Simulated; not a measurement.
**ThGe (Fm-3m): response to moved atoms and strain**

Aim: move atoms of ThGe (Fm-3m) or strain its cell, and read the forces, the stress and the rise in energy.

Program: an electronic-structure code. Level of theory: DFT PBEsol, scalar-relativistic, plane waves, PAW. These are calculated values, not measurements.

3 further runs of the same task are left out: 3 set aside as unsound or not needed.

## (1) The starting structure

The structure is cubic, space group Fm-3m (No. 225). The conventional cell has a = 6.013 Å, b = 6.013 Å, c = 6.013 Å, α = 90.00°, β = 90.00°, γ = 90.00°. Th (site symmetry m-3m) is surrounded by 6 Ge at 3.01 Å. Ge (site symmetry m-3m) has 6 Th at 3.01 Å as nearest neighbours.

Coordinates:

```cif
data_structure
_symmetry_space_group_name_H-M 'P 1'
_symmetry_Int_Tables_number 1
_cell_length_a 4.2516
_cell_length_b 4.2516
_cell_length_c 4.2516
_cell_angle_alpha 60.000
_cell_angle_beta 60.000
_cell_angle_gamma 60.000
_cell_volume 54.34
loop_
_atom_site_label
_atom_site_type_symbol
_atom_site_fract_x
_atom_site_fract_y
_atom_site_fract_z
_atom_site_occupancy
Th1 Th 0.50000 0.50000 0.50000 1
Ge1 Ge 0.00000 0.00000 0.00000 1
```

An earlier run at PBEsol left this cell at 27.172 Å³/atom and 0.01 GPa (10×10×10 mesh).

The changes: atom 1 (Th) moved 0.2 Å along x; strain e1 = +0.02, atoms carried along.

## (2) Atom 1 (Th) moved 0.2 Å along x

File input.yaml:

```yaml
crystal:
  lattice:
    - [0.0, 3.0063595452, 3.0063595452]
    - [3.0063595452, 0.0, 3.0063595452]
    - [3.0063595452, 3.0063595452, 0.0]
  atoms:
    - { symbol: Th, position: [0.4667371788, 0.5332628212, 0.5332628212] }
    - { symbol: Ge, position: [0.0, 0.0, 0.0] }
basis:
  ecutwfc: 420
  ecutrho_ratio: 4
kpoints:
  mp_grid: { grid: [10, 10, 10] }
hamiltonian:
  xc: pbesol
scf:
  occupations: { method: gaussian, width: 0.05 }
output:
  forces: true
  stress: true
  eigenvalues: true
```

Output, shortened:

```text
Warning: RAYON_NUM_THREADS=4 ignored (pool sized by the plan → 4); use --threads N
[...]
Pseudopotentials: kind: paw
Pseudopotential: Th, paw, valence charge 12, recommended cutoff 420 eV (normal), Th.paw
Pseudopotential: Ge, paw, valence charge 14, recommended cutoff 420 eV (normal), Ge.paw
Functional definition: PBEsol
[...]
Crystal: 2 atoms, lattice volume = 54.344 Å³
Basis set: ecut = 420 eV, 1067 PW (Γ), exchange–correlation on 60×60×60 points (8 copies of the dense FFT grid, shifted against one another)
Bands: 17, of which v1, the nominal top of the filled ones, is band 13 counted from 1 (12 counted from 0)
Symmetry: 8 space group operations
Space group: I4mm (ITA 107), of the structure as read, at distance tolerance 3.8e-5 Å
k-points: 102 of 1000 (time reversal used)
[...]
SCF iter   1: F=—  HF=-17311.028664 eV  |F-HF|=—  |Δ(HF+E_count)|=         —  Δρ=2.12e-3  dr2=1.61e-3  ethr=1.77e-3  ⟨swp⟩=4.0  Hψ=7189  notcnv=0
[...]
SCF iter   6: F=-17311.027828 eV  HF=-17311.027828 eV  |F-HF|=2.22e-10  |Δ(HF+E_count)|=   5.32e-7  Δρ=1.13e-5  dr2=5.64e-8  ethr=3.85e-10  ⟨swp⟩=6.3  Hψ=8014  notcnv=0
[...]
SCF converged after 6 iterations
Free energy (F): -17311.027828 eV
[...]
E sigma→0 (E₀):  -17311.027537 eV
Entropy (-TS):   -0.000583 eV (-0.291 meV/atom)
Fermi energy:    12.277494 eV
[...]
--- Forces (eV/Å), atoms counted from 1 ---
  atom   1  Th    -1.15892620     0.00000000     0.00000000
  atom   2  Ge     1.15894300     0.00000000     0.00000000
[...]
--- Stress (GPa, compression-positive) ---
        4.167991       0.000000       0.000000
        0.000000      -0.526888      -0.000000
        0.000000      -0.000000      -0.526888
  P = ⅓ Tr σ = 1.0381 GPa (10.381 kbar)
--- Band table (eV; the first three rows and the last of 102) ---
  k-point 0: bands = ["-27.1542", "-11.0361", "-11.0237", "-10.9973", "-10.9973", "-10.9929", "-4.8271", "-4.7991", "-4.7991", "3.3177", "12.1720", "12.1720", "12.2569", "13.1452", "13.2939", "13.2939", "13.8329"]
[...]
```

It took 2.7 s on 4 threads of an Arm CPU, shared host; peak memory 0.45 GiB.

Result: volume 27.172 Å³/atom, pressure 1.04 GPa, no gap.

Forces on the atoms, as numbers:

```
atom  x (eV/Å)  y (eV/Å)  z (eV/Å)
 Th1    -1.159     0.000     0.000
 Ge2     1.159     0.000     0.000
```

## (3) Strain e1 = +0.02, atoms carried along

File input.yaml:

```yaml
crystal:
  lattice:
    - [0.0, 3.0063595452, 3.0063595452]
    - [3.0664867361, 0.0, 3.0063595452]
    - [3.0664867361, 3.0063595452, 0.0]
  atoms:
    - { symbol: Th, position: [0.5, 0.5, 0.5] }
    - { symbol: Ge, position: [0.0, 0.0, 0.0] }
basis:
  ecutwfc: 420
  ecutrho_ratio: 4
kpoints:
  mp_grid: { grid: [10, 10, 10] }
hamiltonian:
  xc: pbesol
scf:
  occupations: { method: gaussian, width: 0.05 }
output:
  forces: true
  stress: true
  eigenvalues: true
```

Output, shortened:

```text
Warning: RAYON_NUM_THREADS=4 ignored (pool sized by the plan → 4); use --threads N
[...]
Pseudopotentials: kind: paw
Pseudopotential: Th, paw, valence charge 12, recommended cutoff 420 eV (normal), Th.paw
Pseudopotential: Ge, paw, valence charge 14, recommended cutoff 420 eV (normal), Ge.paw
Functional definition: PBEsol
[...]
Crystal: 2 atoms, lattice volume = 55.431 Å³
Basis set: ecut = 420 eV, 1075 PW (Γ), exchange–correlation on 60×60×60 points (8 copies of the dense FFT grid, shifted against one another)
Bands: 17, of which v1, the nominal top of the filled ones, is band 13 counted from 1 (12 counted from 0)
Symmetry: 16 space group operations
Space group: I4/mmm (ITA 139), of the structure as read, at distance tolerance 3.8e-5 Å
k-points: 102 of 1000
[...]
SCF iter   1: F=—  HF=-17311.122753 eV  |F-HF|=—  |Δ(HF+E_count)|=         —  Δρ=1.85e-3  dr2=1.60e-3  ethr=1.77e-3  ⟨swp⟩=4.0  Hψ=7087  notcnv=0
[...]
SCF iter   6: F=-17311.122052 eV  HF=-17311.122052 eV  |F-HF|=2.01e-9  |Δ(HF+E_count)|=   2.15e-7  Δρ=9.34e-6  dr2=5.19e-8  ethr=3.85e-10  ⟨swp⟩=5.8  Hψ=7870  notcnv=0
[...]
SCF converged after 6 iterations
Free energy (F): -17311.122052 eV
[...]
E sigma→0 (E₀):  -17311.121788 eV
Entropy (-TS):   -0.000529 eV (-0.264 meV/atom)
Fermi energy:    11.934699 eV
[...]
--- Forces (eV/Å), atoms counted from 1 ---
  atom   1  Th     0.00000000     0.00000000     0.00000000
  atom   2  Ge     0.00000000     0.00000000     0.00000000
[...]
--- Stress (GPa, compression-positive) ---
       -3.997351       0.000000       0.000000
        0.000000      -0.551412      -0.000000
        0.000000       0.000000      -0.551412
  P = ⅓ Tr σ = -1.7001 GPa (-17.001 kbar)
--- Band table (eV; the first three rows and the last of 102) ---
  k-point 0: bands = ["-27.5245", "-11.3186", "-11.3113", "-11.2869", "-11.2834", "-11.2834", "-5.1647", "-5.1647", "-5.1567", "3.0788", "12.0395", "12.0980", "12.0980", "12.7490", "12.9171", "12.9171", "13.5175"]
[...]
```

Wall time 1.6 s (4 threads of an Arm CPU, shared host); peak memory 0.42 GiB.

Read off: volume 27.716 Å³/atom, pressure -1.70 GPa, metallic.

## (4) Results

| change | change of free energy (meV/atom) | largest force (eV/Å) | largest change of stress (GPa) |
| --- | --- | --- | --- |
| atom 1 (Th) moved 0.2 Å along x | 54.14 | 1.159 | 4.16 |
| strain e1 = +0.02, atoms carried along | 7.02 | 0.000 | 4.01 |

Moving atom 1 by 0.20 Å meets a restoring force of 1.159 eV/Å along the move, a force constant of about 5.8 eV/Å². The strain e1 = +0.02 changes that stress component by -4.01 GPa (compression positive), a ratio of 200 GPa; that is a secant over a finite strain with the atoms carried along, not the elastic constant. No change lowers the energy by more than 0.5 meV/atom; other distortions weren't tried. Spin–orbit coupling is left out, though the cell holds Th; in elements this heavy it can shift levels and gaps by tenths of an eV.
